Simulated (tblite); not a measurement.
# C6H13NSi2: the cost of one run

The runs use tblite 0.8.0 and PySCF 2.14.0, with density-fitted response routines of our own; the level of theory stands in each step. All values are computed, except where a source is named. Atoms count from 0, in the outputs and in this text.

## 1. The starting structure

22 atoms, charge 0, multiplicity 1; geometry from: force field or distance geometry start.

Bonds of the start (Å): N0–C1 1.27, C1–C2 1.42, C2–C3 1.32, C3–C4 1.51, C4–Si5 1.87, Si5–C6 1.89, C6–Si7 1.85, Si7–C8 1.86, C8–C3 1.45, N0–H9 1.04, C1–H10 1.10, C2–H11 1.11, C4–H12 1.10, C4–H13 1.11, Si5–H14 1.46, Si5–H15 1.46, C6–H16 1.10, C6–H17 1.11, Si7–H18 1.48, Si7–H19 1.49, C8–H20 1.09, C8–H21 1.12.

## 2. Relaxing the molecule with GFN2-xTB

What the job is given:

```
{"job": {"kind": "relax", "xc": "GFN2-xTB", "basis": "xTB"}, "charge": 0, "multiplicity": 1}
N      2.900000    -1.668600     0.277200
C      2.758700    -0.565700     0.901100
C      1.755500     0.431000     0.733100
C      0.745200     0.450800    -0.118200
C     -0.150100     1.665400    -0.032800
Si    -1.681100     1.098800     0.874200
C     -2.600700     0.095500    -0.431500
Si    -1.375500    -1.163700    -1.004200
C      0.378500    -0.559500    -1.098600
H      3.653300    -2.368200     0.456400
H      3.513500    -0.373600     1.680500
H      1.822000     1.315700     1.395400
H     -0.476500     1.979100    -1.038800
H      0.378000     2.491700     0.478300
H     -1.212800     0.138100     1.875300
H     -2.472500     2.189300     1.428700
H     -2.768100     0.799800    -1.265900
H     -3.532600    -0.330700    -0.015900
H     -1.389900    -2.276200    -0.028000
H     -1.788200    -1.691700    -2.334500
H      1.010800    -1.437800    -0.986400
H      0.522100    -0.199900    -2.147100
```

Launch:

```
$ OMP_NUM_THREADS=1 python probes_run.py task.json out
```

This one command runs all jobs of the session in turn.

**Question.** How long does this first job take on 1 thread of Arm Neoverse N1, shared host?

About 1.8 s.
